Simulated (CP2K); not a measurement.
# revPBE-D3(BJ)/TZV2P-MOLOPT-PBE-GTH (core potential) run of C2H6AlN (SMILES CC#[N+][AlH3-])

Aim: the energy change on altering one bond length of C2H6AlN at revPBE-D3(BJ)/TZV2P-MOLOPT-PBE-GTH (core potential), from 2 runs. 

The results are computed with CP2K 2026.2.

### Step 1. The structure to begin with

C2H6AlN: 10 atoms, total charge 0, spin state singlet. As SMILES, `CC#[N+][AlH3-]`. The coordinates come from a PBE0-D4/def2-TZVP relaxation.

Bond lengths: C1–C2 1.442 Å, C2–N3 1.143 Å, N3–Al4 2.024 Å, C1–H5 1.091 Å, C1–H6 1.091 Å, C1–H7 1.091 Å, Al4–H8 1.600 Å, Al4–H9 1.600 Å, Al4–H10 1.600 Å. Some angles: C1–C2–N3 180.0°, C2–N3–Al4 179.8°, C2–C1–H5 109.6°, C2–C1–H6 109.7°, C2–C1–H7 109.6°, N3–Al4–H8 99.2°, N3–Al4–H9 99.2°, N3–Al4–H10 99.2°, H5–C1–H6 109.3°, H5–C1–H7 109.3°.

### Step 2. The energy at revPBE-D3(BJ)/TZV2P-MOLOPT-PBE-GTH (core potential)

gas.inp reads:

```
&global
    project_name gas
    run_type ENERGY
    print_level MEDIUM
&end
&force_eval
    method QUICKSTEP
    &dft
        basis_set_file_name BASIS_MOLOPT_UZH
        potential_file_name POTENTIAL_UZH
        charge 0
        multiplicity 1
        &qs
            method GPW
            eps_default 1.0E-10
        &end
        &mgrid
            cutoff 400
            rel_cutoff 50
            ngrids 4
        &end
        &poisson
            periodic NONE
            poisson_solver MULTIPOLE
        &end
        &scf
            scf_guess ATOMIC
            eps_scf 1.0E-06
            max_scf 30
            &ot ON
                minimizer CG
                preconditioner FULL_ALL
            &end
            &outer_scf
                eps_scf 1.0E-06
                max_scf 10
            &end
        &end
        &xc
            &xc_functional
                &pbe
                    parametrization REVPBE
                &end
            &end
            &vdw_potential
                potential_type PAIR_POTENTIAL
                &pair_potential
                    type DFTD3(BJ)
                    parameter_file_name dftd3.dat
                    reference_functional revPBE
                    r_cutoff 15
                &end
            &end
        &end
        &print
            &moments
                periodic F
                reference COM
                max_moment 1
            &end
            &mo_cubes
                nlumo 5
                nhomo -1
                write_cube F
            &end
            &hirshfeld OFF
            &end
        &end
    &end
    &subsys
        &cell
            abc [angstrom] 11.4 12.2 11.6
            periodic NONE
        &end
        &coord
            UNIT bohr
            C     -1.8887813     2.9183041    -2.2990408
            C     -0.6510106     1.0081689    -0.8019998
            N      0.3312690    -0.5058797     0.3855041
            Al     2.0779428    -3.1790863     2.4904701
            H     -2.8325105     4.2679465    -1.0582466
            H     -3.2850999     2.0354240    -3.5332209
            H     -0.4934075     3.9098434    -3.4487502
            H      1.0168616    -5.6523598     1.1122928
            H      0.9278555    -2.4889583     5.2005263
            H      4.9535391    -2.4099677     1.9581342
        &end
        &topology
            &center_coordinates
            &end
        &end
        &kind C
            basis_set TZV2P-MOLOPT-PBE-GTH-q4
            potential GTH-PBE-q4
        &end
        &kind N
            basis_set TZV2P-MOLOPT-PBE-GTH-q5
            potential GTH-PBE-q5
        &end
        &kind Al
            basis_set TZV2P-MOLOPT-PBE-GTH-q3
            potential GTH-PBE-q3
        &end
        &kind H
            basis_set TZV2P-MOLOPT-PBE-GTH-q1
            potential GTH-PBE-q1
        &end
    &end
&end
```

Run with:

```sh
$ OMP_NUM_THREADS=1 cp2k.psmp -i gas.inp -o gas.out
```

Output:

```text
CP2K| version string:                                       CP2K version 2026.2
[...]
 GLOBAL| Method name                                                        CP2K
[...]
 GLOBAL| Run type                                                         ENERGY
[...]
 DFT| Spin restricted Kohn-Sham (RKS) calculation                            RKS
 DFT| Multiplicity                                                             1
[...]
 DFT| Charge                                                                   0
[...]
 FUNCTIONAL| PBE:
[...]
 QS| Method:                                                                 GPW
[...]
 QS| Density cutoff [a.u.]:                                                200.0
[...]
 QS| Relative density cutoff [a.u.]:                                        25.0
[...]
                             - Atoms:                                         10
[...]
                             - Spherical basis functions:                    200
[...]
 Number of electrons:                                                         22
[...]
     1 OT CG       0.15E+00    2.3     0.11531404       -24.8312473691 -2.48E+01
[...]
    21 OT CG       0.64E-01    2.4     0.00000083       -26.9590647569 -2.34E-10
  *** SCF run converged in    21 steps ***
[...]
  Overlap energy of the core charge distribution:               0.00001033883200
  Self energy of the core charge distribution:                -65.59053746073637
  Core Hamiltonian energy:                                     19.71596190780283
  Hartree energy:                                              27.82069644746308
  Exchange-correlation energy:                                 -8.89068604553541
  Dispersion energy:                                           -0.01450994467723
  Total energy:                                               -26.95906475685110
[...]
                     Mulliken Population Analysis
 #  Atom  Element  Kind  Atomic population                           Net charge
       1     C        1          3.860513                              0.139487
       2     C        1          3.365731                              0.634269
       3     N        2          5.698927                             -0.698927
       4     Al       3          2.735184                              0.264816
       5     H        4          0.970615                              0.029385
       6     H        4          0.970844                              0.029156
       7     H        4          0.970479                              0.029521
       8     H        4          1.142708                             -0.142708
       9     H        4          1.142550                             -0.142550
      10     H        4          1.142448                             -0.142448
 # Total charge                             22.000000                  0.000000
[...]
  Dipole moment [Debye]
    X= -0.3706618E+01 Y=  0.5687950E+01 Z= -0.4474232E+01  Total=      8.1308394
[...]
 HOMO - LUMO gap [eV] :    4.178525
 ENERGY| Total FORCE_EVAL ( QS ) energy [hartree]            -26.959064756851095
[...]
```

Run time: 84 s. Hardware: 1 thread of Arm Neoverse V1, shared host; peak memory 1.2 GiB.

### Step 3. The distorted shape, same level

molecule.xyz reads:

```xyz
10

C     -1.110281     1.465580    -1.125322
C     -0.455281     0.454780    -0.333122
N      0.064519    -0.346420     0.295278
Al     0.988819    -1.761020     1.409178
H     -1.609681     2.179780    -0.468722
H     -1.849181     0.998380    -1.778422
H     -0.261100     2.069000    -1.825000
H      0.427319    -3.069820     0.679878
H      0.380219    -1.395820     2.843278
H      2.510519    -1.354020     1.127478
```

molecule.inp reads:

```
&GLOBAL
  PROJECT molecule
  RUN_TYPE ENERGY
  PRINT_LEVEL MEDIUM
&END

&FORCE_EVAL
  METHOD Quickstep
  &DFT
    BASIS_SET_FILE_NAME BASIS_MOLOPT_UZH
    POTENTIAL_FILE_NAME POTENTIAL_UZH
    CHARGE 0
    MULTIPLICITY 1
    &QS
      METHOD GPW
      EPS_DEFAULT 1.0E-10
    &END
    &MGRID
      CUTOFF 400
      REL_CUTOFF 50
      NGRIDS 4
    &END
    &POISSON
      PERIODIC NONE
      POISSON_SOLVER MULTIPOLE
    &END
    &SCF
      SCF_GUESS ATOMIC
      EPS_SCF 1.0E-06
      MAX_SCF 40
      &OT ON
        MINIMIZER CG
        PRECONDITIONER FULL_ALL
      &END
      &OUTER_SCF
        EPS_SCF 1.0E-06
        MAX_SCF 5
      &END
    &END
    &XC
      &XC_FUNCTIONAL
        &PBE
          PARAMETRIZATION REVPBE
        &END
      &END
      &VDW_POTENTIAL
        POTENTIAL_TYPE PAIR_POTENTIAL
        &PAIR_POTENTIAL
          TYPE DFTD3(BJ)
          PARAMETER_FILE_NAME dftd3.dat
          REFERENCE_FUNCTIONAL revPBE
          R_CUTOFF 15
        &END
      &END
    &END
    &PRINT
      &MOMENTS
        PERIODIC F
        REFERENCE COM
        MAX_MOMENT 1
      &END
      &MO_CUBES
        NLUMO 1
        NHOMO -1
        WRITE_CUBE F
      &END
      &HIRSHFELD OFF
      &END
    &END
  &END
  &SUBSYS
    &CELL
      ABC [angstrom] 11.4 12.2 11.7
      PERIODIC NONE
    &END
    &TOPOLOGY
      COORD_FILE_NAME molecule.xyz
      COORD_FILE_FORMAT XYZ
      &CENTER_COORDINATES
      &END
    &END
    &KIND C
      BASIS_SET TZV2P-MOLOPT-PBE-GTH-q4
      POTENTIAL GTH-PBE-q4
    &END
    &KIND N
      BASIS_SET TZV2P-MOLOPT-PBE-GTH-q5
      POTENTIAL GTH-PBE-q5
    &END
    &KIND Al
      BASIS_SET TZV2P-MOLOPT-PBE-GTH-q3
      POTENTIAL GTH-PBE-q3
    &END
    &KIND H
      BASIS_SET TZV2P-MOLOPT-PBE-GTH-q1
      POTENTIAL GTH-PBE-q1
    &END
  &END
&END
```

Run with:

```sh
$ OMP_NUM_THREADS=1 cp2k.psmp -i molecule.inp -o molecule.out
```

Output (excerpt; [...] marks lines left out):

```text
CP2K| version string:                                       CP2K version 2026.2
[...]
 GLOBAL| Method name                                                        CP2K
[...]
 GLOBAL| Run type                                                         ENERGY
[...]
 DFT| Spin restricted Kohn-Sham (RKS) calculation                            RKS
 DFT| Multiplicity                                                             1
[...]
 DFT| Charge                                                                   0
[...]
 FUNCTIONAL| PBE:
[...]
 QS| Method:                                                                 GPW
[...]
 QS| Density cutoff [a.u.]:                                                200.0
[...]
 QS| Relative density cutoff [a.u.]:                                        25.0
[...]
                             - Atoms:                                         10
[...]
                             - Spherical basis functions:                    200
[...]
 Number of electrons:                                                         22
[...]
     1 OT CG       0.15E+00    2.3     0.11359445       -24.8347413657 -2.48E+01
[...]
    21 OT CG       0.89E-01    2.4     0.00000081       -26.9480034872 -3.02E-10
  *** SCF run converged in    21 steps ***
[...]
  Overlap energy of the core charge distribution:               0.00001003022479
  Self energy of the core charge distribution:                -65.59053746073637
  Core Hamiltonian energy:                                     19.57641950103589
  Hartree energy:                                              27.92226878116464
  Exchange-correlation energy:                                 -8.84168924760504
  Dispersion energy:                                           -0.01447509131595
  Total energy:                                               -26.94800348723203
[...]
                     Mulliken Population Analysis
 #  Atom  Element  Kind  Atomic population                           Net charge
       1     C        1          3.825345                              0.174655
       2     C        1          3.385035                              0.614965
       3     N        2          5.695933                             -0.695933
[...]
  Dipole moment [Debye]
    X= -0.3682681E+01 Y=  0.5677330E+01 Z= -0.4466389E+01  Total=      8.1081960
[...]
 HOMO - LUMO gap [eV] :    3.936919
 ENERGY| Total FORCE_EVAL ( QS ) energy [hartree]            -26.948003487232029
[...]
```

Run time: 84 s. Hardware: 1 thread of Arm Neoverse V1, shared host; peak memory 1.2 GiB.

### Step 4. Results

Level: revPBE-D3(BJ)/TZV2P-MOLOPT-PBE-GTH (core potential).

```
                                                         quantity          value
                                        first shape: total energy   -26.95906 Eh
                                       first shape: dipole moment         8.13 D
                                         first shape: HOMO energy       -5.93 eV
                                         first shape: LUMO energy       -1.75 eV
                                       first shape: HOMO–LUMO gap        4.18 eV
                                   first shape: dispersion energy  -38.10 kJ/mol
                                    distorted shape: total energy   -26.94800 Eh
                                   distorted shape: dipole moment         8.11 D
                                     distorted shape: HOMO energy       -5.93 eV
                                     distorted shape: LUMO energy       -1.99 eV
                                   distorted shape: HOMO–LUMO gap        3.94 eV
                               distorted shape: dispersion energy  -38.00 kJ/mol
energy change with the C1–H7 bond stretched from 1.091 to 1.255 Å       0.301 eV
```

**Reading.** With the C1–H7 bond stretched from 1.091 to 1.255 Å the energy rises by 0.30 eV (29.0 kJ/mol). The first shape isn't relaxed at this level, so the change isn't measured from a minimum.
